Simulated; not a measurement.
# HfTeSe: a trial structure relaxed, part 2 of 4

The task: take a trial cell of HfTeSe to zero force and stress.

DFT PBE, scalar-relativistic, plane waves, PAW. The steps go on from the part before.

## (3) A loose first relaxation

File input.yaml:

```yaml
crystal:
  lattice:
    - [4.80653514, 0.0, 0.0]
    - [-2.40326757, 4.16258154, 0.0]
    - [0.0, 0.0, 8.24861379]
  atoms:
    - { symbol: Hf, position: [0.0, 0.0, 0.0] }
    - { symbol: Hf, position: [0.0, 0.0, 0.5] }
    - { symbol: Te, position: [0.33333333, 0.66666667, 0.75] }
    - { symbol: Te, position: [0.66666667, 0.33333333, 0.25] }
    - { symbol: Se, position: [0.33333333, 0.66666667, 0.25] }
    - { symbol: Se, position: [0.66666667, 0.33333333, 0.75] }
basis:
  ecutwfc: 420
kpoints:
  mp_grid: { grid: [6, 6, 2] }
hamiltonian:
  xc: pbe
scf:
  occupations: { method: gaussian, width: 0.1 }
  lower_state_search: "off"
output:
  forces: true
  stress: true
  eigenvalues: true
relax:
  adjacent_minimum: "off"
  f_tol: 0.04
  max_steps: 70
  cell: { stress_tol: 0.4 }
```

On the command line:

```bash
$ dft run input.yaml --threads 1 --pin off --max-ram 2560MiB --backend cpu --events-out ev --progress --plain --runs-dir out
```

Output:

```text
Warning: RAYON_NUM_THREADS=1 ignored (pool sized by the plan → 1); use --threads N
Engine: dft, x86_64-unknown-linux-gnu
Pseudopotentials: kind: paw
Pseudopotential: Hf, paw, valence charge 26, recommended cutoff 420 eV (normal), Hf.paw
Pseudopotential: Te, paw, valence charge 16, recommended cutoff 420 eV (normal), Te.paw
Pseudopotential: Se, paw, valence charge 16, recommended cutoff 420 eV (normal), Se.paw
Functional definition: PBE
  parameter kappa = 0.804
  parameter beta = 0.06672455060314922
  exchange = pbe_x(kappa = kappa, mu = beta*pi^2/3)
  correlation = pbe_c(beta = beta)
Crystal: 6 atoms, lattice volume = 165.035 Å³
Basis set: ecut = 420 eV, 3171 PW (Γ), exchange–correlation on 72×72×120 points (8 copies of the dense FFT grid, shifted against one another)
Bands: 70, of which v1, the nominal top of the filled ones, is band 58 counted from 1 (57 counted from 0)
Symmetry: 24 space group operations
Space group: P63/mmc (ITA 194), of the structure as read, at distance tolerance 5.5e-5 Å
k-points: 14 of 72
Non-local potential: Hf, projectors of the file, l = 0: 3, l = 1: 2, l = 2: 2, l = 3: 3
Non-local potential: Te, projectors of the file, l = 0: 2, l = 1: 2, l = 2: 2, l = 3: 2
Non-local potential: Se, projectors of the file, l = 0: 2, l = 1: 2, l = 2: 3, l = 3: 1
PAW form: soft (Blöchl's): semilocal exchange-correlation on the pseudo side does not see the compensation charge
PAW one-centre angular grid: Hf, 590 points (default); XC on 64 Gauss nodes
PAW one-centre angular grid: Te, 590 points (default); XC on 64 Gauss nodes
PAW one-centre angular grid: Se, 590 points (default); XC on 64 Gauss nodes
Initial density: superposition of atomic densities (neutral atoms: chi_scale 0, normalization atom), corrected by the library's trained network
Initial wavefunctions: pseudopotential atomic-orbital guess
Functional: x = pbe(κ = 0.804, μ = 0.2195149727645171), c = pbe(β = 0.06672455060314922)
SCF iter   1: F=—  HF=-56337.131560 eV  |F-HF|=—  |Δ(HF+E_count)|=         —  Δρ=5.14e-3  dr2=1.15e-1  ethr=1.77e-3  ⟨swp⟩=5.9  Hψ=3327  notcnv=0
preconditioner: auto → Resta (q_TF=auto, 2.573 Å⁻¹)  ε∞=5.1  [insulator: Δε(μ)=0.134 eV  Ē_g=10.997 eV  σ=0.100 eV  W_gap=0.66  n_scr=36 (ndim 8)  ℏωp=22.4 eV  f_vac=0.000  D(μ)=5.93/eV (n_scr^D=36)  ε∞_Penn≈5.1]
SCF iter   2: F=—  HF=-56337.116163 eV  |F-HF|=—  |Δ(HF+E_count)|=   1.54e-2  Δρ=2.79e-3  dr2=3.35e-2  ethr=9.89e-5  ⟨swp⟩=1.5  Hψ=1180  notcnv=0
SCF iter   3: F=—  HF=-56337.110651 eV  |F-HF|=—  |Δ(HF+E_count)|=   5.51e-3  Δρ=3.56e-4  dr2=2.75e-4  ethr=2.89e-5  ⟨swp⟩=2.0  Hψ=1094  notcnv=0
SCF iter   4: F=—  HF=-56337.110315 eV  |F-HF|=—  |Δ(HF+E_count)|=   3.36e-4  Δρ=2.67e-4  dr2=8.10e-5  ethr=2.37e-7  ⟨swp⟩=2.1  Hψ=1765  notcnv=0
SCF iter   5: F=—  HF=-56337.110253 eV  |F-HF|=—  |Δ(HF+E_count)|=   6.22e-5  Δρ=5.72e-5  dr2=7.64e-6  ethr=6.98e-8  ⟨swp⟩=2.0  Hψ=1350  notcnv=0
SCF iter   6: F=—  HF=-56337.110251 eV  |F-HF|=—  |Δ(HF+E_count)|=   1.91e-6  Δρ=1.86e-5  dr2=6.67e-7  ethr=6.58e-9  ⟨swp⟩=2.0  Hψ=1731  notcnv=0
SCF iter   7: F=—  HF=-56337.110251 eV  |F-HF|=—  |Δ(HF+E_count)|=   4.10e-8  Δρ=9.28e-6  dr2=1.03e-7  ethr=8.62e-11  ⟨swp⟩=10.0  Hψ=4744  notcnv=0
SCF iter   8: F=-56337.110251 eV  HF=-56337.110251 eV  |F-HF|=8.73e-11  |Δ(HF+E_count)|=   6.11e-8  Δρ=1.46e-6  dr2=4.48e-9  ethr=8.62e-11  ⟨swp⟩=4.3  Hψ=3547  notcnv=0
SCF 1 converged in 8 iterations: F = -56337.110251 eV  dr2 = 4.48e-9
relax step   1: F+E_penalty+E_count = -56337.11025113 eV  Δ(F+E_penalty+E_count) = +0.000e0 eV  max|allowed force component| = 1.773e-17 eV/Å  Δτ_max = 0.0000 Å  P = -4.475 GPa  Ω = 165.035 Å³  (8 SCF iters, dr2 threshold 1.00e-7 eV, accepted)
Crystal: 6 atoms, lattice volume = 159.065 Å³
Basis set: ecut = 420 eV, 3045 PW (Γ), exchange–correlation on 72×72×120 points (8 copies of the dense FFT grid, shifted against one another)
Initial density: handed on by an earlier stage of this run
Initial wavefunctions: those handed on with the density
iter 1 solved again at ethr=2.04e-4 eV; its pass at ethr=3.10e-3 eV (dr2=2.37e-1 eV) is discarded
SCF iter   1: F=—  HF=-56338.050621 eV  |F-HF|=—  |Δ(HF+E_count)|=         —  Δρ=7.44e-3  dr2=2.37e-1  ethr=2.04e-4  ⟨swp⟩=1.9  Hψ=4541  notcnv=0
preconditioner: auto → Kerker (q_TF=auto, 2.588 Å⁻¹)  [metal: Δε(μ)=0.010 eV  Ē_g=11.070 eV  σ=0.100 eV  W_gap=0.06  n_scr=36 (ndim 8)  ℏωp=22.8 eV  f_vac=0.000  D(μ)=4.76/eV (n_scr^D=34)]
SCF iter   2: F=—  HF=-56338.019608 eV  |F-HF|=—  |Δ(HF+E_count)|=   3.10e-2  Δρ=4.32e-3  dr2=8.83e-2  ethr=2.04e-4  ⟨swp⟩=1.0  Hψ=980  notcnv=0
SCF iter   3: F=—  HF=-56338.004273 eV  |F-HF|=—  |Δ(HF+E_count)|=   1.53e-2  Δρ=9.41e-4  dr2=1.43e-3  ethr=7.61e-5  ⟨swp⟩=2.1  Hψ=1449  notcnv=0
SCF iter   4: F=—  HF=-56338.003836 eV  |F-HF|=—  |Δ(HF+E_count)|=   4.38e-4  Δρ=5.38e-4  dr2=5.82e-4  ethr=1.23e-6  ⟨swp⟩=2.0  Hψ=1797  notcnv=0
SCF iter   5: F=—  HF=-56338.003760 eV  |F-HF|=—  |Δ(HF+E_count)|=   7.55e-5  Δρ=2.51e-4  dr2=1.63e-4  ethr=5.01e-7  ⟨swp⟩=2.0  Hψ=1683  notcnv=0
SCF iter   6: F=—  HF=-56338.003699 eV  |F-HF|=—  |Δ(HF+E_count)|=   6.07e-5  Δρ=1.48e-4  dr2=7.27e-5  ethr=1.41e-7  ⟨swp⟩=2.0  Hψ=1793  notcnv=0
SCF iter   7: F=—  HF=-56338.003690 eV  |F-HF|=—  |Δ(HF+E_count)|=   9.85e-6  Δρ=5.42e-5  dr2=8.47e-6  ethr=6.27e-8  ⟨swp⟩=2.0  Hψ=1382  notcnv=0
SCF iter   8: F=-56338.003689 eV  HF=-56338.003689 eV  |F-HF|=1.17e-7  |Δ(HF+E_count)|=   4.09e-7  Δρ=1.26e-5  dr2=3.68e-7  ethr=5.17e-10  ⟨swp⟩=5.9  Hψ=5159  notcnv=0
SCF 2 converged in 8 iterations: F = -56338.003689 eV  dr2 = 3.68e-7
relax step   2: F+E_penalty+E_count = -56338.00368903 eV  Δ(F+E_penalty+E_count) = -8.934e-1 eV  max|allowed force component| = 2.776e-17 eV/Å  Δτ_max = 0.0000 Å  P = -4.603 GPa  Ω = 159.065 Å³  energy of the carried Pulay correction = +7.406e-4 eV  (8 SCF iters, dr2 threshold 6.00e-7 eV, accepted)
Crystal: 6 atoms, lattice volume = 152.003 Å³
Basis set: ecut = 420 eV, 2983 PW (Γ), exchange–correlation on 72×72×120 points (8 copies of the dense FFT grid, shifted against one another)
iter 1 solved again at ethr=2.29e-4 eV; its pass at ethr=3.10e-3 eV (dr2=2.66e-1 eV) is discarded
SCF iter   1: F=—  HF=-56338.872247 eV  |F-HF|=—  |Δ(HF+E_count)|=         —  Δρ=7.75e-3  dr2=2.66e-1  ethr=2.29e-4  ⟨swp⟩=2.0  Hψ=5135  notcnv=0
preconditioner: auto → Kerker (q_TF=auto, 2.608 Å⁻¹)  [metal: Δε(μ)=0.097 eV  Ē_g=11.185 eV  σ=0.100 eV  W_gap=0.45  n_scr=42 (ndim 8)  ℏωp=23.3 eV  f_vac=0.000  D(μ)=3.45/eV (n_scr^D=22)]
SCF iter   2: F=—  HF=-56338.839044 eV  |F-HF|=—  |Δ(HF+E_count)|=   3.32e-2  Δρ=4.63e-3  dr2=1.03e-1  ethr=2.29e-4  ⟨swp⟩=1.0  Hψ=980  notcnv=0
SCF iter   3: F=—  HF=-56338.822745 eV  |F-HF|=—  |Δ(HF+E_count)|=   1.63e-2  Δρ=9.13e-4  dr2=1.24e-3  ethr=8.87e-5  ⟨swp⟩=2.3  Hψ=1299  notcnv=0
SCF iter   4: F=—  HF=-56338.822112 eV  |F-HF|=—  |Δ(HF+E_count)|=   6.33e-4  Δρ=7.19e-4  dr2=8.70e-4  ethr=1.07e-6  ⟨swp⟩=2.6  Hψ=1941  notcnv=0
SCF iter   5: F=—  HF=-56338.822056 eV  |F-HF|=—  |Δ(HF+E_count)|=   5.60e-5  Δρ=2.66e-4  dr2=3.59e-4  ethr=7.50e-7  ⟨swp⟩=2.0  Hψ=1539  notcnv=0
SCF iter   6: F=—  HF=-56338.821925 eV  |F-HF|=—  |Δ(HF+E_count)|=   1.31e-4  Δρ=1.17e-4  dr2=5.70e-5  ethr=3.09e-7  ⟨swp⟩=2.0  Hψ=1363  notcnv=0
SCF iter   7: F=—  HF=-56338.821921 eV  |F-HF|=—  |Δ(HF+E_count)|=   4.20e-6  Δρ=4.12e-5  dr2=4.23e-6  ethr=4.92e-8  ⟨swp⟩=2.0  Hψ=1767  notcnv=0
SCF iter   8: F=—  HF=-56338.821920 eV  |F-HF|=—  |Δ(HF+E_count)|=   9.36e-7  Δρ=1.50e-5  dr2=7.59e-7  ethr=3.64e-9  ⟨swp⟩=2.0  Hψ=1762  notcnv=0
SCF iter   9: F=-56338.821920 eV  HF=-56338.821920 eV  |F-HF|=2.20e-8  |Δ(HF+E_count)|=   2.88e-8  Δρ=3.15e-6  dr2=1.93e-8  ethr=5.17e-10  ⟨swp⟩=6.9  Hψ=4759  notcnv=0
SCF 3 converged in 9 iterations: F = -56338.821920 eV  dr2 = 1.93e-8
relax step   3: F+E_penalty+E_count = -56338.82191996 eV  Δ(F+E_penalty+E_count) = -8.182e-1 eV  max|allowed force component| = 4.472e-17 eV/Å  Δτ_max = 0.0000 Å  P = -3.685 GPa  Ω = 152.003 Å³  energy of the carried Pulay correction = +1.687e-3 eV  (9 SCF iters, dr2 threshold 6.00e-7 eV, accepted)
[... from here on, the SCF cycles and remarks between the steps are left out ...]
relax step   4: F+E_penalty+E_count = -56339.47310172 eV  Δ(F+E_penalty+E_count) = -6.512e-1 eV  max|allowed force component| = 1.064e-16 eV/Å  Δτ_max = 0.0000 Å  P = -2.146 GPa  Ω = 145.224 Å³  energy of the carried Pulay correction = +2.638e-3 eV  (8 SCF iters, dr2 threshold 6.00e-7 eV, accepted)
relax step   5: F+E_penalty+E_count = -56339.93605226 eV  Δ(F+E_penalty+E_count) = -4.630e-1 eV  max|allowed force component| = 1.850e-16 eV/Å  Δτ_max = 0.0000 Å  P = -0.492 GPa  Ω = 139.987 Å³  energy of the carried Pulay correction = +3.377e-3 eV  (7 SCF iters, dr2 threshold 6.00e-7 eV, accepted)
relax step   6: F+E_penalty+E_count = -56340.05010874 eV  Δ(F+E_penalty+E_count) = -1.141e-1 eV  max|allowed force component| = 1.018e-16 eV/Å  Δτ_max = 0.0000 Å  P = +0.915 GPa  Ω = 137.401 Å³  energy of the carried Pulay correction = +3.686e-3 eV  (8 SCF iters, dr2 threshold 6.00e-7 eV, accepted)
relax step   7: F+E_penalty+E_count = -56340.15754142 eV  Δ(F+E_penalty+E_count) = -1.074e-1 eV  max|allowed force component| = 7.401e-17 eV/Å  Δτ_max = 0.0000 Å  P = -1.196 GPa  Ω = 140.483 Å³  energy of the carried Pulay correction = +3.132e-3 eV  (7 SCF iters, dr2 threshold 6.00e-7 eV, accepted)
relax step   8: F+E_penalty+E_count = -56339.99882408 eV  Δ(F+E_penalty+E_count) = +1.587e-1 eV  max|allowed force component| = 4.472e-17 eV/Å  Δτ_max = 0.0000 Å  P = +3.167 GPa  Ω = 136.555 Å³  energy of the carried Pulay correction = +3.667e-3 eV  (8 SCF iters, dr2 threshold 6.00e-7 eV, rejected (line search))
relax step   9: F+E_penalty+E_count = -56340.25591840 eV  Δ(F+E_penalty+E_count) = -9.838e-2 eV  max|allowed force component| = 1.511e-16 eV/Å  Δτ_max = 0.0000 Å  P = -0.895 GPa  Ω = 140.861 Å³  energy of the carried Pulay correction = +3.014e-3 eV  (10 SCF iters, accepted)
relax step  10: F+E_penalty+E_count = -56340.26259575 eV  Δ(F+E_penalty+E_count) = -6.677e-3 eV  max|allowed force component| = 5.397e-17 eV/Å  Δτ_max = 0.0000 Å  P = -0.197 GPa  Ω = 139.398 Å³  energy of the carried Pulay correction = +3.262e-3 eV  (6 SCF iters, dr2 threshold 6.00e-7 eV, accepted)
Basis set: ecut = 420 eV, 2691 PW (Γ), exchange–correlation on 72×72×90 points (8 copies of the dense FFT grid, shifted against one another)
Initial wavefunctions: pseudopotential atomic-orbital guess (no wavefunctions were taken with the density)
iter 1 solved again at ethr=4.75e-8 eV; its pass at ethr=3.10e-3 eV (dr2=5.51e-5 eV) is discarded
SCF iter   1: F=—  HF=-56340.259953 eV  |F-HF|=—  |Δ(HF+E_count)|=         —  Δρ=6.39e-4  dr2=1.43e-5  ethr=4.75e-8  ⟨swp⟩=4.0  Hψ=6127  notcnv=0
preconditioner: auto → Kerker (q_TF=auto, 2.646 Å⁻¹)  [metal: Δε(μ)=0.024 eV  Ē_g=11.299 eV  σ=0.100 eV  W_gap=0.14  n_scr=52 (ndim 8)  ℏωp=24.4 eV  f_vac=0.000  D(μ)=6.33/eV (n_scr^D=58)]
SCF iter   2: F=—  HF=-56340.261470 eV  |F-HF|=—  |Δ(HF+E_count)|=   1.52e-3  Δρ=3.28e-4  dr2=5.59e-6  ethr=1.24e-8  ⟨swp⟩=2.0  Hψ=1788  notcnv=0
SCF iter   3: F=—  HF=-56340.261886 eV  |F-HF|=—  |Δ(HF+E_count)|=   4.17e-4  Δρ=1.53e-4  dr2=1.06e-6  ethr=4.82e-9  ⟨swp⟩=2.1  Hψ=1350  notcnv=0
SCF iter   4: F=—  HF=-56340.262000 eV  |F-HF|=—  |Δ(HF+E_count)|=   1.14e-4  Δρ=4.34e-6  dr2=1.84e-8  ethr=9.14e-10  ⟨swp⟩=2.0  Hψ=1373  notcnv=0
SCF iter   5: F=—  HF=-56340.262000 eV  |F-HF|=—  |Δ(HF+E_count)|=   1.18e-8  Δρ=2.45e-6  dr2=9.39e-9  ethr=1.59e-11  ⟨swp⟩=2.0  Hψ=1797  notcnv=0
SCF iter   6: F=-56340.262000 eV  HF=-56340.262000 eV  |F-HF|=2.20e-9  |Δ(HF+E_count)|=  3.64e-10  Δρ=1.10e-6  dr2=1.56e-9  ethr=3.31e-12  ⟨swp⟩=3.6  Hψ=4122  notcnv=0
SCF 11 converged in 6 iterations: F = -56340.262000 eV  dr2 = 1.56e-9
relax step  11: F+E_penalty+E_count = -56340.26200039 eV  Δ(F+E_penalty+E_count) = +5.954e-4 eV  max|allowed force component| = 8.172e-17 eV/Å  Δτ_max = 0.0000 Å  P = -0.196 GPa  Ω = 139.398 Å³  stress off target by 2.85e-1 GPa  SCF on the basis re-selected at this cell (its energy is not comparable with the rows above)  (6 SCF iters)
basis re-selected at this cell: Δ(F+E_penalty+E_count) = +5.954e-4 eV, ΔP = +0.001 GPa vs the last step (what re-selecting the basis moved, of the pressure what is left beyond the Pulay correction that the steps carried, after the strain that the cell walked since its last selection, with what the two solves' SCF thresholds leave and, on support functions, any second-order correction that the steps lacked; it is no measure of the basis error at this ecutwfc). The dense FFT grid was sized anew with the basis: this SCF ran on 36×36×45 points, the steps before it on 36×36×60, so part of this shift can come from that change (see relax.cell in the input reference). This SCF's stress stands 2.85e-1 GPa from its target on what of the cell is left free (relax.cell.stress_tol is 4.00e-1 GPa) and its largest allowed force component is 8.17e-17 eV/Å (relax.f_tol is 4.00e-2 eV/Å): within both
SCF converged after 6 iterations
Free energy (F): -56340.262000 eV
Harris-Foulkes:  -56340.262000 eV  (|F-HF|=2.20e-9)
Internal energy: -56340.230347 eV  (E = F + TS)
E sigma→0 (E₀):  -56340.246173 eV
Entropy (-TS):   -0.031654 eV (-5.276 meV/atom)
Fermi energy:    15.278364 eV
--- Per-component energies (eV) ---
  E_band       = -1164.267952
  E_kinetic    = 1438.489987
  E_local      = -17389.982028  (includes V_loc(G=0)·N_el)
  E_nonlocal   = -4300.277906
  E_hartree    = 8746.483990
  E_xc         = -1055.903878
  E_vxc        = -935.588824  (∫ρ·V_xc dr)
  E_paw        = -26999.247846  (= ΣΔE_a)
  E_vpaw       = 2530.127515  (= ΣTr[D̂ρ^β])
  E_aug_tail   = -0.001630  (compensation charges beyond the density's cutoff)
  E_ewald      = -16779.791036
  E_smearing   = -0.031654  (= −TS)
  E_closure    = 0.000000  (closes the sum)
  Σ components = -56340.262000   (vs F -56340.262000, Δ=0.00e0)
--- Forces (eV/Å), atoms counted from 1 ---
  atom   1  Hf    -0.00000000     0.00000000     0.00000000
  atom   2  Hf     0.00000000     0.00000000     0.00000000
  atom   3  Te    -0.00000000    -0.00000000    -0.00000000
  atom   4  Te    -0.00000000     0.00000000     0.00000000
  atom   5  Se    -0.00000000    -0.00000000     0.00000000
  atom   6  Se     0.00000000     0.00000000    -0.00000000
  max |Σ_I F_I| component: 9.25e-18 eV/Å
--- Stress (GPa, compression-positive) ---
       -0.151201       0.000000       0.000000
        0.000000      -0.151201      -0.000000
        0.000000      -0.000000      -0.285452
  P = ⅓ Tr σ = -0.1960 GPa (-1.960 kbar)
--- Band table (eV; the first three rows and the last of 14) ---
  k-point 0: bands = ["-48.2507", "-48.2120", "-33.4613", "-33.4613", "-33.4529", "-33.4529", "-33.4528", "-33.4528", "-33.4297", "-33.4297", "-33.4297", "-33.4297", "-22.5254", "-22.5241", "-22.5231", "-22.5231", "-22.5214", "-22.5214", "-22.5053", "-22.5053", "-22.5051", "-22.5051", "-17.0208", "-16.9324", "-16.9324", "-16.8591", "-16.8591", "-16.3602", "-0.1977", "1.4889", "1.7506", "1.7514", "1.7520", "1.7535", "1.7676", "1.7676", "1.7830", "1.7830", "1.7968", "1.7968", "1.8330", "1.8408", "1.8408", "1.8705", "3.7995", "5.3240", "7.6956", "9.0002", "9.0002", "10.9592", "11.2240", "11.2240", "12.0900", "12.1152", "12.1152", "12.4195", "12.4195", "14.9594", "14.9594", "16.1393", "16.1967", "17.5533", "17.5533", "17.6280", "18.1932", "18.1932", "18.5528", "18.7576", "18.7576", "19.0462"]
  k-point 1: bands = ["-48.2314", "-48.2314", "-33.4613", "-33.4613", "-33.4528", "-33.4528", "-33.4528", "-33.4528", "-33.4297", "-33.4297", "-33.4297", "-33.4297", "-22.5248", "-22.5248", "-22.5223", "-22.5223", "-22.5223", "-22.5223", "-22.5051", "-22.5051", "-22.5051", "-22.5051", "-16.8960", "-16.8960", "-16.8960", "-16.8960", "-16.6988", "-16.6988", "0.5532", "0.5532", "1.7460", "1.7460", "1.7527", "1.7527", "1.7752", "1.7752", "1.7752", "1.7752", "1.8181", "1.8181", "1.8181", "1.8181", "1.8355", "1.8355", "4.1980", "4.1980", "9.8487", "9.8487", "9.8487", "9.8487", "10.9737", "10.9737", "12.3441", "12.3441", "12.3441", "12.3441", "13.9721", "13.9721", "14.6172", "14.6172", "16.8033", "16.8033", "16.8033", "16.8033", "17.6037", "17.6037", "17.6037", "17.6037", "17.6836", "17.6836"]
  k-point 2: bands = ["-48.2507", "-48.2120", "-33.4613", "-33.4613", "-33.4529", "-33.4529", "-33.4528", "-33.4528", "-33.4297", "-33.4297", "-33.4297", "-33.4297", "-22.5253", "-22.5242", "-22.5232", "-22.5231", "-22.5214", "-22.5213", "-22.5053", "-22.5053", "-22.5050", "-22.5050", "-17.0206", "-16.9336", "-16.9327", "-16.8597", "-16.8592", "-16.3601", "-0.0540", "1.5058", "1.7509", "1.7517", "1.7534", "1.7547", "1.7669", "1.7679", "1.7830", "1.7830", "1.7968", "1.7968", "1.8257", "1.8406", "1.8407", "1.8706", "3.5608", "5.0334", "7.8824", "8.9428", "9.3510", "10.6010", "10.6536", "11.0357", "11.1747", "12.5155", "13.0439", "13.0966", "13.3634", "15.1375", "15.4692", "16.2116", "16.6679", "16.7517", "16.8256", "17.5661", "17.9548", "18.1763", "18.1793", "18.5089", "18.5403", "19.1132"]
  k-point 13: bands = ["-48.2314", "-48.2314", "-33.4613", "-33.4613", "-33.4528", "-33.4528", "-33.4528", "-33.4528", "-33.4297", "-33.4297", "-33.4297", "-33.4297", "-22.5247", "-22.5247", "-22.5223", "-22.5223", "-22.5222", "-22.5222", "-22.5051", "-22.5051", "-22.5049", "-22.5049", "-16.8983", "-16.8983", "-16.8982", "-16.8982", "-16.6980", "-16.6980", "1.2419", "1.2419", "1.7509", "1.7509", "1.7518", "1.7518", "1.7729", "1.7729", "1.7807", "1.7807", "1.8178", "1.8178", "1.8179", "1.8179", "1.8336", "1.8336", "2.8848", "2.8848", "8.4886", "8.4886", "11.5638", "11.5638", "11.9668", "11.9668", "12.4550", "12.4550", "12.6382", "12.6382", "14.9609", "14.9609", "15.7519", "15.7519", "16.1994", "16.1994", "16.2926", "16.2926", "16.7835", "16.7835", "17.0787", "17.0787", "17.6175", "17.6175"]
--- Relaxed structure (10 steps of the walk, 9 accepted, 1 SCFs on fresh bases) ---
  F+E_penalty+E_count = -56340.26200039 eV   max|allowed force component| = 8.172e-17 eV/Å   (the final SCF, on the basis selected at the relaxed cell)
  cell:  # Å, volume = 139.3976 Å³
    - [5.178585321170659, -1.1250955320768301e-34, 0.0]
    - [-2.5892926605853295, 4.484786443798986, 0.0]
    - [0.0, 0.0, 6.002089335882554]
  atoms:
    - { symbol: Hf, position: [2.506230933405426e-35, 8.803711510601985e-35, -1.1622327978302498e-37] }
    - { symbol: Hf, position: [1.649494837750836e-36, 6.875891471784031e-35, 0.5000000000000001] }
    - { symbol: Te, position: [0.33333333333333337, 0.6666666666666667, 0.7500000000000001] }
    - { symbol: Te, position: [0.6666666666666667, 0.33333333333333337, 0.25000000000000006] }
    - { symbol: Se, position: [0.33333333333333337, 0.6666666666666667, 0.25000000000000006] }
    - { symbol: Se, position: [0.6666666666666667, 0.33333333333333337, 0.7500000000000001] }
```

Run time: 4.4 min. Hardware: 1 thread of Intel Xeon at 2.50GHz (Skylake/Cascade Lake), shared host; peak memory 0.56 GiB.

Step by step:

```csv
step,E - E(step 1) (eV/cell),largest force component (eV/Å),pressure (GPa),volume (Å³)
1,0.0000,0.0000,-4.48,165.03
2,-0.8934,0.0000,-4.60,159.07
3,-1.7117,0.0000,-3.69,152.00
4,-2.3629,0.0000,-2.15,145.22
5,-2.8258,0.0000,-0.49,139.99
6,-2.9399,0.0000,0.92,137.40
7,-3.0473,0.0000,-1.20,140.48
8,-2.8886,0.0000,3.17,136.55
9,-3.1457,0.0000,-0.90,140.86
10,-3.1523,0.0000,-0.20,139.40
11,-3.1517,0.0000,-0.20,139.40
```

Step 1 is the start. Step 11 repeats the geometry before it on a plane-wave basis chosen anew for that cell, so its energy need not be comparable with the rows above. Step 8 was tried and not accepted.

|  | before | after | change |
| --- | --- | --- | --- |
| a (Å) | 4.807 | 5.179 | +7.7 % |
| b (Å) | 4.807 | 5.179 | +7.7 % |
| c (Å) | 8.249 | 6.002 | -27.2 % |
| volume (Å³/atom) | 27.51 | 23.23 | -15.5 % |
| shortest distance (Å) | 2.775 | 2.990 | +7.7 % |
| space group (0.01 Å) | P6_3/mmc | P6_3/mmc | same |

Forces and stress were held to the start's 24 operations: a distortion of lower symmetry was not tested.

(Part 2 of 4 ends here.)
